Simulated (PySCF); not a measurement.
**Si₃BH₉: core binding energies at several levels of theory**

How much do the core binding energies of Si₃BH₉ (`B[SiH2][SiH2][SiH3]`) depend on the level of theory, and what does each level cost?

The runs use PySCF 2.14.0, with density-fitted response routines of our own; the level of theory stands in each step. All values are computed, except where a source is named. Atoms count from 0, in the outputs and in this text.

## (1) The starting structure

13 atoms, charge 0, multiplicity 1; geometry from: GFN2-xTB. The atoms were then displaced at random by about 0.01 Å, so the start is not that level's minimum.

Bonds of the start (Å): B0–Si1 1.91, Si1–Si2 2.33, Si2–Si3 2.34, B0–H4 1.19, B0–H5 1.17, Si1–H6 1.47, Si1–H7 1.48, Si2–H8 1.47, Si2–H9 1.49, Si3–H10 1.43, Si3–H11 1.45, Si3–H12 1.50.

## (2) Geometry optimisation at PBE0-D3(BJ)/def2-SVP

Job settings and geometry (Å):

```
{"job": {"xc": "PBE0", "basis": "def2-SVP", "d3": "d3bj", "grid": 1, "shake": 0.01, "kind": "geom"}, "charge": 0, "multiplicity": 1}
B     -2.341510     0.406550     0.220620
Si    -1.338320    -0.971860    -0.632290
Si     0.842370    -0.867370     0.188040
Si     2.007480     1.117940    -0.242180
H     -2.361890     1.517590    -0.218060
H     -2.945460     0.262420     1.216770
H     -1.803620    -2.351030    -0.445680
H     -1.179940    -0.868230    -2.102470
H      1.640100    -2.003670    -0.282760
H      0.844070    -1.099270     1.663160
H      3.343610     1.168690     0.262160
H      2.047980     1.407500    -1.666400
H      1.250940     2.263860     0.364250
```

Run with:

```console
OMP_NUM_THREADS=1 python probes_run.py task.json out
```

This one command runs all jobs of the session in turn.

Log:

```text
step   0  E = -897.98106255  max force = 0.028475
step   1  E = -897.99019601  max force = 0.003201
step   2  E = -897.99039482  max force = 0.000956
step   3  E = -897.99046421  max force = 0.000726
step   4  E = -897.99048308  max force = 0.000536
step   5  E = -897.99049653  max force = 0.000233
optimisation converged
```

Run time: 29 s. Hardware: 1 thread of Arm Neoverse V1, shared host; peak memory 0.47 GiB.

The steps of the relaxation:

| step | energy from step 0 (eV) | largest force component (eV/Å) |
| --- | --- | --- |
| 0 | 0.0000 | 1.4642 |
| 1 | -0.2485 | 0.1646 |
| 2 | -0.2539 | 0.0492 |
| 3 | -0.2558 | 0.0373 |
| 4 | -0.2563 | 0.0276 |
| 5 | -0.2567 | 0.0120 |

Close pairs (by a distance rule), those that changed most:

| bond | before (Å) | after (Å) | change (Å) |
| --- | --- | --- | --- |
| B0–Si1 | 1.906 | 1.995 | +0.089 |
| Si3–H10 | 1.429 | 1.495 | +0.066 |
| Si3–H11 | 1.454 | 1.495 | +0.042 |
| B0–H5 | 1.174 | 1.208 | +0.034 |
| Si1–Si2 | 2.332 | 2.364 | +0.032 |
| Si2–H8 | 1.466 | 1.498 | +0.032 |
| Si1–H6 | 1.467 | 1.497 | +0.029 |
| Si1–H7 | 1.482 | 1.498 | +0.015 |

The next job starts from the end point, and lists it.

| at the end point | value |
| --- | --- |
| point group (found at 0.08 Å tolerance) | C1 |
| rotational constants (GHz, main isotopes) | 4.602, 1.636, 1.384 |
| dipole moment (D) | 0.16 |

## (3) Core-electron binding energies: SCAN, X2C

Job settings and geometry (Å):

```
{"job": {"kind": "xps"}, "charge": 0, "multiplicity": 1}
B     -2.223440     0.468128     0.220062
Si    -1.282884    -1.021326    -0.715919
Si     0.872044    -0.931806     0.252423
Si     1.859252     1.138090    -0.236767
H     -2.119290     1.605401    -0.175237
H     -2.821836     0.274759     1.251735
H     -1.848961    -2.386768    -0.480320
H     -1.087890    -0.812110    -2.186097
H      1.712874    -2.045586    -0.290867
H      0.767357    -1.094535     1.737494
H      3.249917     1.228076     0.305387
H      1.903279     1.337896    -1.718153
H      1.034249     2.230446     0.367656
```

Method: delta-SCF UKS SCAN, pcX-2 on the ionised atom, pcseg-1 elsewhere, spin-free X2C.

Log:

```text
ground state, core basis on atom 0 (B), 144 functions
  cycle   1  E = -900.28137393  |g| = 1.63e-01
  cycle   2  E = -900.28570025  |g| = 1.21e-01
  cycle   3  E = -900.29068965  |g| = 4.69e-02
  cycle   4  E = -900.29165148  |g| = 9.27e-03
  cycle   5  E = -900.29169070  |g| = 1.87e-03
  cycle   6  E = -900.29169670  |g| = 5.00e-04
  cycle   7  E = -900.29169699  |g| = 1.72e-04
  E(ground) = -900.38752435 Eh
hole in B 1s of atom 0
  cycle   1  E = -892.65949986  |g| = 1.14e+00
  cycle   2  E = -890.75811025  |g| = 1.90e+00
  cycle   3  E = -892.89592001  |g| = 4.48e-01
  cycle   4  E = -892.60937600  |g| = 6.80e-01
  cycle   5  E = -893.08444962  |g| = 1.05e-01
  cycle   6  E = -893.08110695  |g| = 1.60e-01
  cycle   7  E = -893.08960497  |g| = 1.26e-01
  cycle   8  E = -893.09689404  |g| = 9.45e-02
  cycle   9  E = -893.10294766  |g| = 4.83e-02
  cycle  10  E = -893.10510288  |g| = 8.60e-03
  cycle  11  E = -893.10517234  |g| = 3.52e-03
  cycle  12  E = -893.10518173  |g| = 2.17e-03
  cycle  13  E = -893.10518639  |g| = 8.26e-04
  cycle  14  E = -893.10518691  |g| = 3.11e-04
  E(ion) = -893.19964041 Eh   <S^2> = 1.3031   hole on atom = 1.000   binding energy = 195.592 eV
ground state, core basis on atom 1 (Si), 155 functions
  cycle   1  E = -900.39236435  |g| = 2.85e-01
  cycle   2  E = -900.39239522  |g| = 3.14e-02
  cycle   3  E = -900.39232488  |g| = 2.60e-02
  cycle   4  E = -900.39249772  |g| = 6.91e-03
  cycle   5  E = -900.39251569  |g| = 6.15e-04
  cycle   6  E = -900.39251665  |g| = 1.14e-04
  E(ground) = -900.44490773 Eh
hole in Si 1s of atom 1
  cycle   1  E = -831.47788909  |g| = 4.35e+00
  cycle   2  E = -831.55528423  |g| = 2.13e+00
  cycle   3  E = -832.16276140  |g| = 7.28e-01
  cycle   4  E = -832.50443761  |g| = 2.55e-01
  cycle   5  E = -832.55314735  |g| = 3.85e-02
  cycle   6  E = -832.55380486  |g| = 1.89e-02
  cycle   7  E = -832.55406134  |g| = 5.64e-03
  cycle   8  E = -832.55408320  |g| = 2.24e-03
  cycle   9  E = -832.55408940  |g| = 3.06e-04
  E(ion) = -832.61354373 Eh   <S^2> = 0.7525   hole on atom = 1.000   binding energy = 1845.785 eV
hole in Si 2p of atom 1
  cycle   1  E = -896.13593286  |g| = 1.24e+00
  cycle   2  E = -895.95287629  |g| = 1.12e+00
  cycle   3  E = -896.43163008  |g| = 2.25e-01
  cycle   4  E = -896.47059295  |g| = 7.12e-02
  cycle   5  E = -896.47458682  |g| = 1.28e-02
  cycle   6  E = -896.47470679  |g| = 4.36e-03
  cycle   7  E = -896.47471709  |g| = 1.55e-03
  cycle   8  E = -896.47471808  |g| = 3.86e-04
  E(ion) = -896.53799418 Eh   <S^2> = 0.7522   hole on atom = 1.002   binding energy = 106.313 eV
  2p3/2 = 106.126 eV   2p1/2 = 106.749 eV
ground state, core basis on atom 2 (Si), 155 functions
  cycle   1  E = -900.39215297  |g| = 2.86e-01
  cycle   2  E = -900.39224004  |g| = 2.94e-02
  cycle   3  E = -900.39223549  |g| = 2.05e-02
  cycle   4  E = -900.39232777  |g| = 5.43e-03
  cycle   5  E = -900.39234248  |g| = 7.52e-04
  cycle   6  E = -900.39234265  |g| = 1.31e-04
  E(ground) = -900.44461940 Eh
hole in Si 1s of atom 2
  cycle   1  E = -831.46464680  |g| = 4.35e+00
  cycle   2  E = -831.41788160  |g| = 2.18e+00
  cycle   3  E = -831.89441773  |g| = 8.89e-01
  cycle   4  E = -832.45167386  |g| = 3.46e-01
  cycle   5  E = -832.54684699  |g| = 6.74e-02
  cycle   6  E = -832.54890064  |g| = 3.48e-02
  cycle   7  E = -832.54978895  |g| = 7.59e-03
  cycle   8  E = -832.54983209  |g| = 2.44e-03
  cycle   9  E = -832.54983755  |g| = 3.51e-04
  E(ion) = -832.60928894 Eh   <S^2> = 0.7525   hole on atom = 1.000   binding energy = 1845.893 eV
hole in Si 2p of atom 2
  cycle   1  E = -896.12277015  |g| = 1.24e+00
  cycle   2  E = -895.84818436  |g| = 1.18e+00
  cycle   3  E = -896.40909811  |g| = 2.64e-01
  cycle   4  E = -896.46363031  |g| = 9.06e-02
  cycle   5  E = -896.47005019  |g| = 1.67e-02
  cycle   6  E = -896.47023989  |g| = 6.43e-03
  cycle   7  E = -896.47027139  |g| = 1.66e-03
  cycle   8  E = -896.47027393  |g| = 3.55e-04
  E(ion) = -896.53360913 Eh   <S^2> = 0.7525   hole on atom = 1.002   binding energy = 106.424 eV
  2p3/2 = 106.222 eV   2p1/2 = 106.845 eV
ground state, core basis on atom 3 (Si), 155 functions
  cycle   1  E = -900.39274097  |g| = 2.87e-01
  cycle   2  E = -900.39280066  |g| = 3.29e-02
  cycle   3  E = -900.39275182  |g| = 2.53e-02
  cycle   4  E = -900.39293186  |g| = 6.96e-03
  cycle   5  E = -900.39295118  |g| = 7.27e-04
  cycle   6  E = -900.39295341  |g| = 1.21e-04
  E(ground) = -900.44504843 Eh
hole in Si 1s of atom 3
  cycle   1  E = -831.46677906  |g| = 4.35e+00
  cycle   2  E = -831.33643113  |g| = 2.19e+00
  cycle   3  E = -832.03693625  |g| = 7.89e-01
  cycle   4  E = -832.48415893  |g| = 2.62e-01
  cycle   5  E = -832.53575161  |g| = 5.16e-02
  cycle   6  E = -832.53725630  |g| = 2.37e-02
  cycle   7  E = -832.53770959  |g| = 4.76e-03
  cycle   8  E = -832.53772341  |g| = 2.47e-03
  cycle   9  E = -832.53772782  |g| = 4.18e-04
  E(ion) = -832.59734107 Eh   <S^2> = 0.7524   hole on atom = 1.000   binding energy = 1846.230 eV
hole in Si 2p of atom 3
  cycle   1  E = -896.12498797  |g| = 1.23e+00
  cycle   2  E = -895.93445923  |g| = 1.10e+00
  cycle   3  E = -896.41292132  |g| = 2.28e-01
  cycle   4  E = -896.45433788  |g| = 7.53e-02
  cycle   5  E = -896.45879760  |g| = 1.73e-02
  cycle   6  E = -896.45903314  |g| = 4.70e-03
  cycle   7  E = -896.45905083  |g| = 1.91e-03
  cycle   8  E = -896.45905257  |g| = 3.58e-04
  E(ion) = -896.52247636 Eh   <S^2> = 0.7521   hole on atom = 1.002   binding energy = 106.739 eV
  2p3/2 = 106.527 eV   2p1/2 = 107.150 eV
```

Wall time 40 s (1 thread of Arm Neoverse V1, shared host); peak memory 0.59 GiB.

The holes in one table. −ε is the ground-state orbital energy:

| hole | stands for | environment | ΔSCF (eV; 2p as the shell's mean) | −ε (eV) | ⟨S²⟩ |
| --- | --- | --- | --- | --- | --- |
| B1s on B0 | B0 | boron bonded to Si, 2 H | 195.59 (doubtful) | 180.8 | 1.303 |
| Si1s on Si1 | Si1 | silicon bonded to B, Si, 2 H | 1845.79 | 1793.1 | 0.752 |
| Si2p on Si1 | Si1 | silicon bonded to B, Si, 2 H | 106.33 | 95.9 | 0.752 |
| Si1s on Si2 | Si2 | silicon bonded to 2 Si, 2 H | 1845.89 | 1793.4 | 0.753 |
| Si2p on Si2 | Si2 | silicon bonded to 2 Si, 2 H | 106.43 | 96.3 | 0.753 |
| Si1s on Si3 | Si3 | silicon bonded to Si, 3 H | 1846.23 | 1793.4 | 0.752 |
| Si2p on Si3 | Si3 | silicon bonded to Si, 3 H | 106.73 | 96.2 | 0.752 |

Doubtful: the ion did not converge, its hole moved, or its ⟨S²⟩ is well above 0.75.

With the spin-orbit splitting: Si1 2p3/2 106.13, 2p1/2 106.75 eV; Si2 2p3/2 106.22, 2p1/2 106.85 eV; Si3 2p3/2 106.53, 2p1/2 107.15 eV. The table gives each 2p level as the mean over the whole 2p shell (two parts 2p3/2, one part 2p1/2), which differs a little from the single hole in the log.

## (4) X-ray photoelectron lines: B3LYP, X2C

The job, as its differences from that of step 3:

```diff
@@ -1,2 +1,2 @@
-{"job": {"kind": "xps"}, "charge": 0, "multiplicity": 1}
+{"job": {"kind": "xps", "xc": "B3LYP"}, "charge": 0, "multiplicity": 1}
 B     -2.223440     0.468128     0.220062
```

With the program's defaults for keys left out, this is: delta-SCF UKS B3LYP, pcX-2 on the ionised atom, pcseg-1 elsewhere, spin-free X2C.

Log:

```text
ground state, core basis on atom 0 (B), 144 functions
  cycle   1  E = -900.38868240  |g| = 1.55e-01
  cycle   2  E = -900.39374865  |g| = 9.32e-02
  cycle   3  E = -900.39676618  |g| = 3.51e-02
  cycle   4  E = -900.39727773  |g| = 5.59e-03
  cycle   5  E = -900.39728900  |g| = 1.19e-03
  cycle   6  E = -900.39729324  |g| = 2.37e-04
  E(ground) = -900.39674340 Eh
hole in B 1s of atom 0
  cycle   1  E = -892.75136933  |g| = 1.15e+00
  cycle   2  E = -890.99037882  |g| = 1.86e+00
  cycle   3  E = -893.00932732  |g| = 4.38e-01
  cycle   4  E = -893.01110774  |g| = 4.48e-01
  cycle   5  E = -893.18315047  |g| = 8.30e-02
  cycle   6  E = -893.18927100  |g| = 5.02e-02
  cycle   7  E = -893.19141798  |g| = 2.18e-02
  cycle   8  E = -893.19214866  |g| = 1.91e-02
  cycle   9  E = -893.19282615  |g| = 1.69e-02
  cycle  10  E = -893.19316311  |g| = 1.11e-02
  cycle  11  E = -893.19325562  |g| = 1.61e-03
  cycle  12  E = -893.19327494  |g| = 7.82e-04
  cycle  13  E = -893.19327565  |g| = 5.37e-04
  cycle  14  E = -893.19327555  |g| = 1.41e-04
  E(ion) = -893.19267361 Eh   <S^2> = 1.1087   hole on atom = 1.000   binding energy = 196.033 eV
ground state, core basis on atom 1 (Si), 155 functions
  cycle   1  E = -900.46793579  |g| = 1.61e-01
  cycle   2  E = -900.46800625  |g| = 2.85e-02
  cycle   3  E = -900.46803570  |g| = 1.55e-02
  cycle   4  E = -900.46806763  |g| = 2.06e-03
  cycle   5  E = -900.46806992  |g| = 1.16e-04
  E(ground) = -900.46773232 Eh
hole in Si 1s of atom 1
  cycle   1  E = -831.59197994  |g| = 4.39e+00
  cycle   2  E = -831.87840157  |g| = 2.03e+00
  cycle   3  E = -832.47193367  |g| = 5.90e-01
  cycle   4  E = -832.65963663  |g| = 2.01e-01
  cycle   5  E = -832.68830462  |g| = 1.77e-02
  cycle   6  E = -832.68847767  |g| = 7.96e-03
  cycle   7  E = -832.68852210  |g| = 1.24e-03
  cycle   8  E = -832.68852341  |g| = 3.36e-04
  E(ion) = -832.68814320 Eh   <S^2> = 0.7519   hole on atom = 1.000   binding energy = 1844.377 eV
hole in Si 2p of atom 1
  cycle   1  E = -896.21959237  |g| = 1.23e+00
  cycle   2  E = -896.18210746  |g| = 1.02e+00
  cycle   3  E = -896.54596181  |g| = 1.50e-01
  cycle   4  E = -896.56197061  |g| = 5.12e-02
  cycle   5  E = -896.56391129  |g| = 7.15e-03
  cycle   6  E = -896.56394909  |g| = 1.30e-03
  cycle   7  E = -896.56394875  |g| = 5.94e-04
  cycle   8  E = -896.56394930  |g| = 1.47e-04
  E(ion) = -896.56353158 Eh   <S^2> = 0.7522   hole on atom = 1.002   binding energy = 106.239 eV
  2p3/2 = 106.060 eV   2p1/2 = 106.680 eV
ground state, core basis on atom 2 (Si), 155 functions
  cycle   1  E = -900.46732706  |g| = 1.62e-01
  cycle   2  E = -900.46739251  |g| = 2.90e-02
  cycle   3  E = -900.46741352  |g| = 1.77e-02
  cycle   4  E = -900.46747616  |g| = 3.30e-03
  cycle   5  E = -900.46747989  |g| = 2.47e-04
  E(ground) = -900.46728562 Eh
hole in Si 1s of atom 2
  cycle   1  E = -831.57983443  |g| = 4.39e+00
  cycle   2  E = -831.79242202  |g| = 2.07e+00
  cycle   3  E = -832.38060622  |g| = 6.70e-01
  cycle   4  E = -832.63962730  |g| = 2.50e-01
  cycle   5  E = -832.68537147  |g| = 2.31e-02
  cycle   6  E = -832.68561905  |g| = 1.10e-02
  cycle   7  E = -832.68570844  |g| = 1.52e-03
  cycle   8  E = -832.68571137  |g| = 3.66e-04
  E(ion) = -832.68545533 Eh   <S^2> = 0.7520   hole on atom = 1.000   binding energy = 1844.438 eV
hole in Si 2p of atom 2
  cycle   1  E = -896.20728322  |g| = 1.23e+00
  cycle   2  E = -896.11659916  |g| = 1.07e+00
  cycle   3  E = -896.53766556  |g| = 1.69e-01
  cycle   4  E = -896.55842127  |g| = 6.05e-02
  cycle   5  E = -896.56114266  |g| = 7.07e-03
  cycle   6  E = -896.56117786  |g| = 1.45e-03
  cycle   7  E = -896.56117987  |g| = 5.24e-04
  cycle   8  E = -896.56118061  |g| = 1.52e-04
  E(ion) = -896.56097252 Eh   <S^2> = 0.7531   hole on atom = 1.002   binding energy = 106.296 eV
  2p3/2 = 106.081 eV   2p1/2 = 106.699 eV
ground state, core basis on atom 3 (Si), 155 functions
  cycle   1  E = -900.46856181  |g| = 1.63e-01
  cycle   2  E = -900.46864684  |g| = 3.09e-02
  cycle   3  E = -900.46868706  |g| = 1.67e-02
  cycle   4  E = -900.46873678  |g| = 2.60e-03
  cycle   5  E = -900.46873557  |g| = 2.61e-04
  E(ground) = -900.46828947 Eh
hole in Si 1s of atom 3
  cycle   1  E = -831.58114844  |g| = 4.39e+00
  cycle   2  E = -831.90154834  |g| = 2.00e+00
  cycle   3  E = -832.48534933  |g| = 5.54e-01
  cycle   4  E = -832.64724680  |g| = 1.86e-01
  cycle   5  E = -832.67200852  |g| = 2.06e-02
  cycle   6  E = -832.67227601  |g| = 7.62e-03
  cycle   7  E = -832.67232259  |g| = 9.88e-04
  cycle   8  E = -832.67232342  |g| = 3.34e-04
  E(ion) = -832.67192908 Eh   <S^2> = 0.7519   hole on atom = 1.000   binding energy = 1844.833 eV
hole in Si 2p of atom 3
  cycle   1  E = -896.20886365  |g| = 1.22e+00
  cycle   2  E = -896.19964437  |g| = 9.89e-01
  cycle   3  E = -896.53375386  |g| = 1.39e-01
  cycle   4  E = -896.54737051  |g| = 5.10e-02
  cycle   5  E = -896.54931729  |g| = 8.69e-03
  cycle   6  E = -896.54937066  |g| = 1.03e-03
  cycle   7  E = -896.54936995  |g| = 5.18e-04
  cycle   8  E = -896.54937074  |g| = 1.54e-04
  E(ion) = -896.54896973 Eh   <S^2> = 0.7528   hole on atom = 1.002   binding energy = 106.650 eV
  2p3/2 = 106.440 eV   2p1/2 = 107.059 eV
```

It took 48 s on 1 thread of Arm Neoverse V1, shared host; peak memory 0.6 GiB.

The holes in one table. −ε is the ground-state orbital energy:

| hole | stands for | environment | ΔSCF (eV; 2p as the shell's mean) | −ε (eV) | ⟨S²⟩ |
| --- | --- | --- | --- | --- | --- |
| B1s on B0 | B0 | boron bonded to Si, 2 H | 196.03 (doubtful) | 184.3 | 1.109 |
| Si1s on Si1 | Si1 | silicon bonded to B, Si, 2 H | 1844.38 | 1802.6 | 0.752 |
| Si2p on Si1 | Si1 | silicon bonded to B, Si, 2 H | 106.27 | 98.5 | 0.752 |
| Si1s on Si2 | Si2 | silicon bonded to 2 Si, 2 H | 1844.44 | 1802.9 | 0.752 |
| Si2p on Si2 | Si2 | silicon bonded to 2 Si, 2 H | 106.29 | 98.8 | 0.753 |
| Si1s on Si3 | Si3 | silicon bonded to Si, 3 H | 1844.83 | 1802.9 | 0.752 |
| Si2p on Si3 | Si3 | silicon bonded to Si, 3 H | 106.65 | 98.8 | 0.753 |

Doubtful: the ion did not converge, its hole moved, or its ⟨S²⟩ is well above 0.75.

With the spin-orbit splitting: Si1 2p3/2 106.06, 2p1/2 106.68 eV; Si2 2p3/2 106.08, 2p1/2 106.70 eV; Si3 2p3/2 106.44, 2p1/2 107.06 eV. The table gives each 2p level as the mean over the whole 2p shell (two parts 2p3/2, one part 2p1/2), which differs a little from the single hole in the log.

[end of part 1 of 4]
